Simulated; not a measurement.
# MgBeS3: from a guess to a relaxed structure

The task: take a trial cell of MgBeS3 to zero force and stress.

Program: an electronic-structure code. Level of theory: DFT PBE, scalar-relativistic, plane waves, PAW. These are calculated values, not measurements.

1 further run of the same task is left out (it didn't finish).

### 1 The system as given

It takes space group Cmmm (No. 65, orthorhombic). The conventional cell has a = 4.661 Å, b = 7.903 Å, c = 5.556 Å, α = 90.00°, β = 90.00°, γ = 90.00°. Around Mg (site symmetry mmm) lie 2 S at 2.78 Å. Be (site symmetry mmm) is surrounded by 2 S at 1.51 Å. S (site symmetry mmm) has 2 Be at 2.33 Å and 2 S at 2.45 Å and 2 Mg at 2.78 Å as nearest neighbours. Around S (site symmetry m2m) lie 1 Be at 1.51 Å.

Structure file:

```cif
data_structure
_symmetry_space_group_name_H-M 'Cmmm'
_symmetry_Int_Tables_number 65
_cell_length_a 4.6607
_cell_length_b 7.9026
_cell_length_c 5.5562
_cell_angle_alpha 90.000
_cell_angle_beta 90.000
_cell_angle_gamma 90.000
_cell_volume 204.64
loop_
_atom_site_label
_atom_site_type_symbol
_atom_site_symmetry_multiplicity
_atom_site_Wyckoff_symbol
_atom_site_fract_x
_atom_site_fract_y
_atom_site_fract_z
_atom_site_occupancy
Mg1 Mg 2 b 0.50000 0.00000 0.00000 1
Be1 Be 2 d 0.00000 0.00000 0.50000 1
S1 S 2 c 0.50000 0.00000 0.50000 1
S2 S 4 j 0.50000 0.30946 0.50000 1
```

A structure generator made this guess: random cell by space group and Wyckoff sites (Cmmm, No. 65). The dimensions are guesses.

### 2 A first look at the guess

Contents of input.yaml:

```yaml
crystal:
  lattice:
    - [2.33032546, -3.9513041, 0.0]
    - [2.33032546, 3.9513041, 0.0]
    - [0.0, 0.0, 5.55615471]
  atoms:
    - { symbol: Mg, position: [0.5, 0.5, 0.0] }
    - { symbol: Be, position: [0.0, 0.0, 0.5] }
    - { symbol: S, position: [0.5, 0.5, 0.5] }
    - { symbol: S, position: [0.19054217, 0.80945783, 0.5] }
    - { symbol: S, position: [0.80945783, 0.19054217, 0.5] }
basis:
  ecutwfc: 420
kpoints:
  mp_grid: { grid: [4, 4, 4] }
hamiltonian:
  xc: pbe
scf:
  occupations: { method: gaussian, width: 0.1 }
  lower_state_search: "off"
output:
  forces: true
  stress: true
  eigenvalues: true
```

On the command line:

```console
> dft run input.yaml --threads 1 --pin off --max-ram 2560MiB --backend cpu --events-out ev --progress --plain --runs-dir out
```

Output, shortened:

```text
Warning: RAYON_NUM_THREADS=1 ignored (pool sized by the plan → 1); use --threads N
[...]
Pseudopotentials: kind: paw
Pseudopotential: Mg, paw, valence charge 10, recommended cutoff 420 eV (normal), Mg.paw
Pseudopotential: Be, paw, valence charge 2, recommended cutoff 420 eV (normal), Be.paw
Pseudopotential: S, paw, valence charge 6, recommended cutoff 420 eV (normal), S.paw
Functional definition: PBE
[...]
Crystal: 5 atoms, lattice volume = 102.320 Å³
Basis set: ecut = 420 eV, 2001 PW (Γ), exchange–correlation on 64×64×80 points (8 copies of the dense FFT grid, shifted against one another)
Bands: 20, of which v1, the nominal top of the filled ones, is band 15 counted from 1 (14 counted from 0)
Symmetry: 8 space group operations
Space group: Cmmm (ITA 65), of the structure as read, at distance tolerance 4.7e-5 Å
k-points: 21 of 64
[...]
SCF iter   1: F=—  HF=-4716.026550 eV  |F-HF|=—  |Δ(HF+E_count)|=         —  Δρ=6.31e-3  dr2=5.17e-2  ethr=1.77e-3  ⟨swp⟩=8.0  Hψ=2500  notcnv=0
[...]
SCF iter   8: F=-4716.012179 eV  HF=-4716.012179 eV  |F-HF|=3.53e-9  |Δ(HF+E_count)|=   3.23e-8  Δρ=2.75e-6  dr2=1.69e-8  ethr=3.33e-10  ⟨swp⟩=6.6  Hψ=1726  notcnv=0
[...]
SCF converged after 8 iterations
Free energy (F): -4716.012179 eV
[...]
E sigma→0 (E₀):  -4716.000837 eV
Entropy (-TS):   -0.022683 eV (-4.537 meV/atom)
Fermi energy:    5.640572 eV
[...]
--- Forces (eV/Å), atoms counted from 1 ---
  atom   1  Mg    -0.00000000     0.00000000     0.00000000
  atom   2  Be     0.00000000    -0.00000000     0.00000000
  atom   3  S      0.00000000     0.00000000     0.00000000
  atom   4  S     -0.00000000   -15.84138242    -0.00000000
  atom   5  S      0.00000000    15.84138242     0.00000000
[...]
--- Stress (GPa, compression-positive) ---
        9.584517      -0.000000      -0.000000
       -0.000000      76.323982      -0.000000
       -0.000000      -0.000000      -5.255634
  P = ⅓ Tr σ = 26.8843 GPa (268.843 kbar)
--- Band table (eV; the first three rows and the last of 21) ---
  k-point 0: bands = ["-71.7769", "-38.5631", "-38.5608", "-38.4838", "-11.1483", "-7.1501", "-5.8019", "-1.5528", "-0.7619", "-0.7306", "-0.6968", "0.2930", "3.2912", "3.6223", "4.2682", "7.2922", "8.6216", "9.5498", "11.0190", "11.1561"]
[...]
```

Run time: 2.7 s. Hardware: 1 thread of Arm Neoverse V2, shared host; peak memory 0.34 GiB.

Read-out: pressure 26.9 GPa, largest force 15.84 eV/Å, gap on this mesh none (metal). A guess like this is first relaxed loosely on the coarse mesh.

### 3 A loose first relaxation

Changes to input.yaml since step 2:

```diff
@@ -24 +24,6 @@
   eigenvalues: true
+relax:
+  adjacent_minimum: "off"
+  f_tol: 0.04
+  max_steps: 70
+  cell: { stress_tol: 0.4 }
```

On the command line:

```console
> dft run input.yaml --threads 1 --pin off --max-ram 2560MiB --backend cpu --events-out ev --progress --plain --runs-dir out
```

Output:

```text
Warning: RAYON_NUM_THREADS=1 ignored (pool sized by the plan → 1); use --threads N
Engine: dft, aarch64-unknown-linux-gnu
[... 5 set-up lines as earlier in the session ...]
  parameter kappa = 0.804
  parameter beta = 0.06672455060314922
  exchange = pbe_x(kappa = kappa, mu = beta*pi^2/3)
  correlation = pbe_c(beta = beta)
Crystal: 5 atoms, lattice volume = 102.320 Å³
Basis set: ecut = 420 eV, 2001 PW (Γ), exchange–correlation on 64×64×80 points (8 copies of the dense FFT grid, shifted against one another)
Bands: 20, of which v1, the nominal top of the filled ones, is band 15 counted from 1 (14 counted from 0)
[... 2 set-up lines as earlier in the session ...]
k-points: 21 of 64
Non-local potential: Mg, projectors of the file, l = 0: 3, l = 1: 2, l = 2: 1
Non-local potential: Be, projectors of the file, l = 0: 2, l = 1: 2, l = 2: 1
Non-local potential: S, projectors of the file, l = 0: 2, l = 1: 2, l = 2: 2
PAW form: soft (Blöchl's): semilocal exchange-correlation on the pseudo side does not see the compensation charge
PAW one-centre angular grid: Mg, 110 points (default); XC on 64 Gauss nodes
PAW one-centre angular grid: Be, 110 points (default); XC on 64 Gauss nodes
PAW one-centre angular grid: S, 110 points (default); XC on 64 Gauss nodes
Initial density: superposition of atomic densities (neutral atoms: chi_scale 0, normalization atom), corrected by the library's trained network
Initial wavefunctions: pseudopotential atomic-orbital guess
Functional: x = pbe(κ = 0.804, μ = 0.2195149727645171), c = pbe(β = 0.06672455060314922)
SCF iter   1: F=—  HF=-4716.026537 eV  |F-HF|=—  |Δ(HF+E_count)|=         —  Δρ=6.31e-3  dr2=5.17e-2  ethr=1.77e-3  ⟨swp⟩=8.0  Hψ=2501  notcnv=0
preconditioner: auto → Resta (q_TF=auto, 2.224 Å⁻¹)  ε∞=4.6  [insulator: Δε(μ)=0.097 eV  Ē_g=9.060 eV  σ=0.100 eV  W_gap=0.51  n_scr=20 (ndim 8)  ℏωp=17.2 eV  f_vac=0.000  D(μ)=3.37/eV (n_scr^D=22)  ε∞_Penn≈4.6]
SCF iter   2: F=—  HF=-4716.014011 eV  |F-HF|=—  |Δ(HF+E_count)|=   1.25e-2  Δρ=3.16e-3  dr2=9.77e-3  ethr=1.72e-4  ⟨swp⟩=1.1  Hψ=590  notcnv=0  defer=1
preconditioner: auto → Kerker (q_TF=auto, 2.224 Å⁻¹)  [metal: Δε(μ)=0.045 eV  Ē_g=9.045 eV  σ=0.100 eV  W_gap=0.25  n_scr=20 (ndim 8)  ℏωp=17.2 eV  f_vac=0.000  D(μ)=4.29/eV (n_scr^D=36)]
SCF iter   3: F=—  HF=-4716.012174 eV  |F-HF|=—  |Δ(HF+E_count)|=   1.84e-3  Δρ=6.37e-4  dr2=7.19e-4  ethr=3.26e-5  ⟨swp⟩=2.2  Hψ=561  notcnv=0  defer=1
SCF iter   4: F=—  HF=-4716.012179 eV  |F-HF|=—  |Δ(HF+E_count)|=   5.04e-6  Δρ=2.44e-4  dr2=8.01e-5  ethr=2.40e-6  ⟨swp⟩=2.6  Hψ=616  notcnv=0  defer=1
SCF iter   5: F=—  HF=-4716.012180 eV  |F-HF|=—  |Δ(HF+E_count)|=   2.45e-7  Δρ=7.13e-5  dr2=1.16e-5  ethr=2.67e-7  ⟨swp⟩=2.4  Hψ=733  notcnv=0  defer=1
SCF iter   6: F=—  HF=-4716.012179 eV  |F-HF|=—  |Δ(HF+E_count)|=   7.88e-7  Δρ=2.89e-5  dr2=1.38e-6  ethr=3.85e-8  ⟨swp⟩=2.8  Hψ=728  notcnv=0  defer=1
SCF iter   7: F=—  HF=-4716.012179 eV  |F-HF|=—  |Δ(HF+E_count)|=   1.24e-8  Δρ=1.04e-5  dr2=2.30e-7  ethr=4.62e-9  ⟨swp⟩=2.0  Hψ=626  notcnv=0  defer=1
SCF iter   8: F=-4716.012179 eV  HF=-4716.012179 eV  |F-HF|=3.54e-9  |Δ(HF+E_count)|=   3.23e-8  Δρ=2.75e-6  dr2=1.68e-8  ethr=3.33e-10  ⟨swp⟩=6.6  Hψ=1725  notcnv=0
SCF 1 converged in 8 iterations: F = -4716.012179 eV  dr2 = 1.68e-8
relax step   1: F+E_penalty+E_count = -4716.01217879 eV  Δ(F+E_penalty+E_count) = +0.000e0 eV  max|allowed force component| = 1.584e1 eV/Å  Δτ_max = 0.0000 Å  P = +26.884 GPa  Ω = 102.320 Å³  (8 SCF iters, dr2 threshold 1.00e-7 eV, accepted)
Crystal: 5 atoms, lattice volume = 105.619 Å³
Basis set: ecut = 420 eV, 2037 PW (Γ), exchange–correlation on 64×64×80 points (8 copies of the dense FFT grid, shifted against one another)
Initial density: handed on by an earlier stage of this run
Initial wavefunctions: those handed on with the density
iter 1 solved again at ethr=1.27e-3 eV; its pass at ethr=3.10e-3 eV (dr2=3.82e-1 eV) is discarded
SCF iter   1: F=—  HF=-4719.683328 eV  |F-HF|=—  |Δ(HF+E_count)|=         —  Δρ=1.43e-2  dr2=3.83e-1  ethr=1.27e-3  ⟨swp⟩=1.0  Hψ=2832  notcnv=0
preconditioner: auto → Kerker (q_TF=auto, 2.212 Å⁻¹)  [metal: Δε(μ)=0.038 eV  Ē_g=8.907 eV  σ=0.100 eV  W_gap=0.20  n_scr=20 (ndim 8)  ℏωp=16.9 eV  f_vac=0.000  D(μ)=4.98/eV (n_scr^D=52)]
SCF iter   2: F=—  HF=-4719.583583 eV  |F-HF|=—  |Δ(HF+E_count)|=   9.97e-2  Δρ=6.90e-3  dr2=8.86e-2  ethr=1.27e-3  ⟨swp⟩=2.3  Hψ=603  notcnv=0
SCF iter   3: F=—  HF=-4719.554342 eV  |F-HF|=—  |Δ(HF+E_count)|=   2.92e-2  Δρ=1.08e-3  dr2=1.74e-3  ethr=2.95e-4  ⟨swp⟩=2.0  Hψ=698  notcnv=0
SCF iter   4: F=—  HF=-4719.554076 eV  |F-HF|=—  |Δ(HF+E_count)|=   2.67e-4  Δρ=4.15e-4  dr2=2.76e-4  ethr=5.80e-6  ⟨swp⟩=2.4  Hψ=702  notcnv=0
SCF iter   5: F=—  HF=-4719.554057 eV  |F-HF|=—  |Δ(HF+E_count)|=   1.85e-5  Δρ=9.60e-5  dr2=1.74e-5  ethr=9.21e-7  ⟨swp⟩=2.5  Hψ=627  notcnv=0
SCF iter   6: F=—  HF=-4719.554065 eV  |F-HF|=—  |Δ(HF+E_count)|=   7.60e-6  Δρ=2.97e-5  dr2=2.36e-6  ethr=5.80e-8  ⟨swp⟩=2.1  Hψ=545  notcnv=0
SCF iter   7: F=-4719.554066 eV  HF=-4719.554065 eV  |F-HF|=1.26e-7  |Δ(HF+E_count)|=   7.91e-7  Δρ=1.08e-5  dr2=3.10e-7  ethr=1.67e-9  ⟨swp⟩=6.9  Hψ=1901  notcnv=0
SCF 2 converged in 7 iterations: F = -4719.554066 eV  dr2 = 3.10e-7
relax step   2: F+E_penalty+E_count = -4719.55406556 eV  Δ(F+E_penalty+E_count) = -3.542e0 eV  max|allowed force component| = 8.040e0 eV/Å  Δτ_max = 0.0809 Å  P = +14.366 GPa  Ω = 105.619 Å³  energy of the carried Pulay correction = -1.786e-4 eV  (7 SCF iters, dr2 threshold 5.00e-7 eV, accepted)
Crystal: 5 atoms, lattice volume = 107.752 Å³
Basis set: ecut = 420 eV, 2107 PW (Γ), exchange–correlation on 64×64×80 points (8 copies of the dense FFT grid, shifted against one another)
iter 1 solved again at ethr=1.25e-3 eV; its pass at ethr=3.10e-3 eV (dr2=3.75e-1 eV) is discarded
SCF iter   1: F=—  HF=-4721.611838 eV  |F-HF|=—  |Δ(HF+E_count)|=         —  Δρ=1.31e-2  dr2=3.77e-1  ethr=1.25e-3  ⟨swp⟩=1.0  Hψ=2726  notcnv=0
preconditioner: auto → Resta (q_TF=auto, 2.205 Å⁻¹)  ε∞=4.6  [insulator: Δε(μ)=0.106 eV  Ē_g=8.847 eV  σ=0.100 eV  W_gap=0.55  n_scr=20 (ndim 8)  ℏωp=16.8 eV  f_vac=0.003  D(μ)=2.28/eV (n_scr^D=20)  ε∞_Penn≈4.6]
SCF iter   2: F=—  HF=-4721.503570 eV  |F-HF|=—  |Δ(HF+E_count)|=   1.08e-1  Δρ=4.72e-3  dr2=3.79e-2  ethr=1.25e-3  ⟨swp⟩=2.3  Hψ=658  notcnv=0
SCF iter   3: F=—  HF=-4721.491567 eV  |F-HF|=—  |Δ(HF+E_count)|=   1.20e-2  Δρ=1.19e-3  dr2=1.85e-3  ethr=1.26e-4  ⟨swp⟩=2.0  Hψ=700  notcnv=0  defer=2
SCF iter   4: F=—  HF=-4721.491271 eV  |F-HF|=—  |Δ(HF+E_count)|=   2.96e-4  Δρ=4.85e-4  dr2=2.99e-4  ethr=6.16e-6  ⟨swp⟩=2.5  Hψ=623  notcnv=0  defer=2
SCF iter   5: F=—  HF=-4721.491231 eV  |F-HF|=—  |Δ(HF+E_count)|=   3.97e-5  Δρ=6.27e-5  dr2=5.65e-6  ethr=9.95e-7  ⟨swp⟩=2.4  Hψ=629  notcnv=0  defer=2
SCF iter   6: F=-4721.491234 eV  HF=-4721.491234 eV  |F-HF|=6.61e-8  |Δ(HF+E_count)|=   2.89e-6  Δρ=1.99e-5  dr2=3.43e-7  ethr=1.67e-9  ⟨swp⟩=7.7  Hψ=2155  notcnv=0
SCF 3 converged in 6 iterations: F = -4721.491234 eV  dr2 = 3.43e-7
relax step   3: F+E_penalty+E_count = -4721.49123383 eV  Δ(F+E_penalty+E_count) = -1.937e0 eV  max|allowed force component| = 3.175e0 eV/Å  Δτ_max = 0.0767 Å  P = +6.536 GPa  Ω = 107.752 Å³  energy of the carried Pulay correction = -2.911e-4 eV  (6 SCF iters, dr2 threshold 5.00e-7 eV, accepted)
[... from here on, the SCF cycles and remarks between the steps are left out ...]
relax step   4: F+E_penalty+E_count = -4722.24934208 eV  Δ(F+E_penalty+E_count) = -7.581e-1 eV  max|allowed force component| = 1.066e0 eV/Å  Δτ_max = 0.0434 Å  P = +3.021 GPa  Ω = 108.363 Å³  energy of the carried Pulay correction = -3.229e-4 eV  (7 SCF iters, dr2 threshold 5.00e-7 eV, accepted)
relax step   5: F+E_penalty+E_count = -4722.57626935 eV  Δ(F+E_penalty+E_count) = -3.269e-1 eV  max|allowed force component| = 3.361e-1 eV/Å  Δτ_max = 0.0115 Å  P = +2.195 GPa  Ω = 106.770 Å³  energy of the carried Pulay correction = -2.396e-4 eV  (7 SCF iters, dr2 threshold 5.00e-7 eV, accepted)
relax step   6: F+E_penalty+E_count = -4722.74832521 eV  Δ(F+E_penalty+E_count) = -1.721e-1 eV  max|allowed force component| = 5.689e-1 eV/Å  Δτ_max = 0.0545 Å  P = +0.485 GPa  Ω = 110.685 Å³  energy of the carried Pulay correction = -4.422e-4 eV  (6 SCF iters, dr2 threshold 5.00e-7 eV, accepted)
relax step   7: F+E_penalty+E_count = -4722.82812457 eV  Δ(F+E_penalty+E_count) = -7.980e-2 eV  max|allowed force component| = 1.940e-1 eV/Å  Δτ_max = 0.0855 Å  P = +0.212 GPa  Ω = 113.007 Å³  energy of the carried Pulay correction = -5.588e-4 eV  (6 SCF iters, dr2 threshold 5.00e-7 eV, accepted)
relax step   8: F+E_penalty+E_count = -4722.83839888 eV  Δ(F+E_penalty+E_count) = -1.027e-2 eV  max|allowed force component| = 3.109e-2 eV/Å  Δτ_max = 0.0108 Å  P = +0.169 GPa  Ω = 113.756 Å³  energy of the carried Pulay correction = -5.959e-4 eV  (5 SCF iters, dr2 threshold 5.00e-7 eV, accepted)
relax step   9: F+E_penalty+E_count = -4722.87450590 eV  Δ(F+E_penalty+E_count) = -3.611e-2 eV  max|allowed force component| = 1.920e-2 eV/Å  Δτ_max = 0.0000 Å  P = +0.521 GPa  Ω = 113.756 Å³  stress off target by 8.42e-1 GPa  SCF on the basis re-selected at this cell (its energy is not comparable with the rows above)  (5 SCF iters)
relax step  10: F+E_penalty+E_count = -4722.87954379 eV  Δ(F+E_penalty+E_count) = -5.038e-3 eV  max|allowed force component| = 6.136e-2 eV/Å  Δτ_max = 0.0116 Å  P = +0.133 GPa  Ω = 115.080 Å³  energy of the carried Pulay correction = -4.489e-5 eV  (5 SCF iters, dr2 threshold 5.00e-7 eV, accepted)
relax step  11: F+E_penalty+E_count = -4722.88934406 eV  Δ(F+E_penalty+E_count) = -9.800e-3 eV  max|allowed force component| = 8.071e-2 eV/Å  Δτ_max = 0.0697 Å  P = -0.720 GPa  Ω = 120.090 Å³  energy of the carried Pulay correction = -2.820e-4 eV  (5 SCF iters, dr2 threshold 5.00e-7 eV, accepted)
relax step  12: F+E_penalty+E_count = -4722.89347965 eV  Δ(F+E_penalty+E_count) = -4.136e-3 eV  max|allowed force component| = 8.454e-2 eV/Å  Δτ_max = 0.0271 Å  P = -0.202 GPa  Ω = 117.735 Å³  energy of the carried Pulay correction = -1.560e-4 eV  (6 SCF iters, dr2 threshold 5.00e-7 eV, accepted)
relax step  13: F+E_penalty+E_count = -4722.89512844 eV  Δ(F+E_penalty+E_count) = -1.649e-3 eV  max|allowed force component| = 6.629e-2 eV/Å  Δτ_max = 0.0262 Å  P = +0.177 GPa  Ω = 118.118 Å³  energy of the carried Pulay correction = -1.750e-4 eV  (5 SCF iters, dr2 threshold 4.47e-7 eV, accepted)
relax step  14: F+E_penalty+E_count = -4722.89584886 eV  Δ(F+E_penalty+E_count) = -7.204e-4 eV  max|allowed force component| = 1.864e-3 eV/Å  Δτ_max = 0.0070 Å  P = -0.029 GPa  Ω = 118.196 Å³  energy of the carried Pulay correction = -1.786e-4 eV  (4 SCF iters, dr2 threshold 2.75e-7 eV, accepted)
iter 1 solved again at ethr=1.59e-6 eV; its pass at ethr=3.10e-3 eV (dr2=4.77e-4 eV) is discarded
SCF iter   1: F=—  HF=-4722.895958 eV  |F-HF|=—  |Δ(HF+E_count)|=         —  Δρ=3.36e-5  dr2=1.92e-7  ethr=1.59e-6  ⟨swp⟩=3.2  Hψ=3338  notcnv=0
eigensolver tolerance schedule: the retry pair's looser diagonalisation over-reported the residual by 2479.31 of it (diagonalisation noise at an unbounded share of the residual, at the tolerance the schedule requests for it); recorded, not acted on — ethr = c·dr2/N_el stays at c = 1.0e-1
preconditioner: auto → LDOS  [insulator: Δε(μ)=0.101 eV  Ē_g=8.322 eV  σ=0.100 eV  W_gap=0.53  n_scr=20 (ndim 8)  ℏωp=16.0 eV  f_vac=0.055  D(μ)=1.65/eV (n_scr^D=8)  ε∞_Penn≈4.7  β→1.0]
SCF iter   2: F=—  HF=-4722.896034 eV  |F-HF|=—  |Δ(HF+E_count)|=   7.54e-5  Δρ=5.81e-6  dr2=4.13e-8  ethr=6.41e-10  ⟨swp⟩=2.6  Hψ=786  notcnv=0
SCF iter   3: F=-4722.896034 eV  HF=-4722.896034 eV  |F-HF|=1.72e-8  |Δ(HF+E_count)|=   2.67e-8  Δρ=1.54e-6  dr2=1.98e-9  ethr=1.07e-11  ⟨swp⟩=4.2  Hψ=2141  notcnv=0
SCF 15 converged in 3 iterations: F = -4722.896034 eV  dr2 = 1.98e-9
relax step  15: F+E_penalty+E_count = -4722.89603378 eV  Δ(F+E_penalty+E_count) = -1.849e-4 eV  max|allowed force component| = 1.534e-3 eV/Å  Δτ_max = 0.0000 Å  P = -0.030 GPa  Ω = 118.196 Å³  stress off target by 5.20e-2 GPa  SCF on the basis re-selected at this cell (its energy is not comparable with the rows above)  (3 SCF iters)
basis re-selected at this cell: Δ(F+E_penalty+E_count) = -1.849e-4 eV, ΔP = -0.001 GPa vs the last step (what re-selecting the basis moved, of the pressure what is left beyond the Pulay correction that the steps carried, after the strain that the cell walked since its last selection, with what the two solves' SCF thresholds leave and, on support functions, any second-order correction that the steps lacked; it is no measure of the basis error at this ecutwfc). This SCF's stress stands 5.20e-2 GPa from its target on what of the cell is left free (relax.cell.stress_tol is 4.00e-1 GPa) and its largest allowed force component is 1.53e-3 eV/Å (relax.f_tol is 4.00e-2 eV/Å): within both
SCF converged after 3 iterations
Free energy (F): -4722.896034 eV
Harris-Foulkes:  -4722.896034 eV  (|F-HF|=1.72e-8)
Internal energy: -4722.887807 eV  (E = F + TS)
E sigma→0 (E₀):  -4722.891920 eV
Entropy (-TS):   -0.008227 eV (-1.645 meV/atom)
Fermi energy:    3.783992 eV
--- Per-component energies (eV) ---
  E_band       = -429.811130
  E_kinetic    = 410.638591
  E_local      = -2394.487042  (includes V_loc(G=0)·N_el)
  E_nonlocal   = 186.773992
  E_hartree    = 864.199930
  E_xc         = -336.743447
  E_vxc        = -315.938108  (∫ρ·V_xc dr)
  E_paw        = -2153.156828  (= ΣΔE_a)
  E_vpaw       = -45.198139  (= ΣTr[D̂ρ^β])
  E_aug_tail   = -0.000000  (compensation charges beyond the density's cutoff)
  E_ewald      = -1300.113004
  E_smearing   = -0.008227  (= −TS)
  E_closure    = -0.000000  (closes the sum)
  Σ components = -4722.896034   (vs F -4722.896034, Δ=0.00e0)
--- Forces (eV/Å), atoms counted from 1 ---
  atom   1  Mg     0.00000000     0.00000000     0.00000000
  atom   2  Be    -0.00000000     0.00000000     0.00000000
  atom   3  S      0.00000000     0.00000000     0.00000000
  atom   4  S     -0.00000000    -0.00153395    -0.00000000
  atom   5  S      0.00000000     0.00153395     0.00000000
  max |Σ_I F_I| component: 7.77e-31 eV/Å
--- Stress (GPa, compression-positive) ---
       -0.010524      -0.000000      -0.000000
       -0.000000      -0.052044      -0.000000
       -0.000000      -0.000000      -0.028906
  P = ⅓ Tr σ = -0.0305 GPa (-0.305 kbar)
--- Band table (eV; the first three rows and the last of 21) ---
  k-point 0: bands = ["-73.7656", "-40.5713", "-40.5585", "-40.4334", "-10.0990", "-8.1977", "-7.5545", "-0.8100", "-0.6480", "-0.3758", "-0.2823", "-0.0427", "1.8910", "3.2357", "3.4655", "3.9009", "5.4171", "8.0876", "8.9686", "9.3299"]
  k-point 1: bands = ["-73.7655", "-40.5713", "-40.5585", "-40.4337", "-10.0339", "-8.1514", "-7.5354", "-1.4025", "-0.7439", "-0.3060", "-0.2062", "-0.0022", "1.5263", "2.9685", "3.4918", "5.4010", "5.4269", "7.2664", "7.6355", "7.6407"]
  k-point 2: bands = ["-73.7655", "-40.5713", "-40.5585", "-40.4341", "-9.9664", "-8.1023", "-7.5161", "-1.9704", "-0.6742", "-0.2321", "-0.1332", "0.0394", "1.2232", "2.7278", "3.5182", "5.4368", "6.1826", "6.8395", "6.8729", "8.2232"]
  k-point 20: bands = ["-73.7655", "-40.5713", "-40.5585", "-40.4341", "-9.3441", "-9.1401", "-7.3132", "-1.7141", "-1.4248", "0.4954", "0.7952", "1.0640", "1.7556", "1.7983", "2.1130", "4.0738", "6.4634", "6.5331", "7.7442", "7.9025"]
--- Relaxed structure (13 steps of the walk, 13 accepted, 2 SCFs on fresh bases) ---
  F+E_penalty+E_count = -4722.89603378 eV   max|allowed force component| = 1.534e-3 eV/Å   (the final SCF, on the basis selected at the relaxed cell)
  cell:  # Å, volume = 118.1963 Å³
    - [2.4927622504211286, -5.205405160997682, 1.4304103251675044e-17]
    - [2.4927622504211286, 5.205405160997682, 1.4304103251675112e-17]
    - [3.410502610829338e-17, 4.718692236450449e-32, 4.554477947148556]
  atoms:
    - { symbol: Mg, position: [0.5, 0.5, 7.703719777548943e-34] }
    - { symbol: Be, position: [-8.780511102533102e-20, 8.780511102533949e-20, 0.5] }
    - { symbol: S, position: [0.5, 0.5, 0.5] }
    - { symbol: S, position: [0.18908487294983145, 0.8109151270501685, 0.5] }
    - { symbol: S, position: [0.8109151270501685, 0.18908487294983145, 0.5] }
```

It took 41 s on 1 thread of Arm Neoverse V2, shared host; peak memory 0.37 GiB.

The steps of the relaxation:

| step | E - E(step 1) (eV/cell) | largest force component (eV/Å) | pressure (GPa) | volume (Å³) |
| --- | --- | --- | --- | --- |
| 1 | 0.0000 | 15.8414 | 26.88 | 102.32 |
| 2 | -3.5419 | 8.0405 | 14.37 | 105.62 |
| 3 | -5.4791 | 3.1745 | 6.54 | 107.75 |
| 4 | -6.2372 | 1.0660 | 3.02 | 108.36 |
| 5 | -6.5641 | 0.3361 | 2.20 | 106.77 |
| 6 | -6.7361 | 0.5689 | 0.48 | 110.69 |
| 7 | -6.8159 | 0.1940 | 0.21 | 113.01 |
| 8 | -6.8262 | 0.0311 | 0.17 | 113.76 |
| 9 | -6.8623 | 0.0192 | 0.52 | 113.76 |
| 10 | -6.8674 | 0.0614 | 0.13 | 115.08 |
| 11 | -6.8772 | 0.0807 | -0.72 | 120.09 |
| 12 | -6.8813 | 0.0845 | -0.20 | 117.73 |
| 13 | -6.8829 | 0.0663 | 0.18 | 118.12 |
| 14 | -6.8837 | 0.0019 | -0.03 | 118.20 |
| 15 | -6.8839 | 0.0015 | -0.03 | 118.20 |

Step 1 is the start. Steps 9, 15 each repeat the geometry before them on a plane-wave basis chosen anew, so the energy can jump there without any move.

Lengths and angles in the start's conventional setting:

|  | before | after | change |
| --- | --- | --- | --- |
| a (Å) | 4.661 | 4.986 | +7.0 % |
| b (Å) | 7.903 | 10.411 | +31.7 % |
| c (Å) | 5.556 | 4.554 | -18.0 % |
| volume (Å³/atom) | 20.46 | 23.64 | +15.5 % |
| shortest distance (Å) | 1.506 | 1.969 | +30.7 % |
| space group (0.01 Å) | Cmmm | Cmmm | same |

The run keeps the 8 symmetry operations of the start, so it could not have lowered the symmetry.

[end of part 1 of 2]
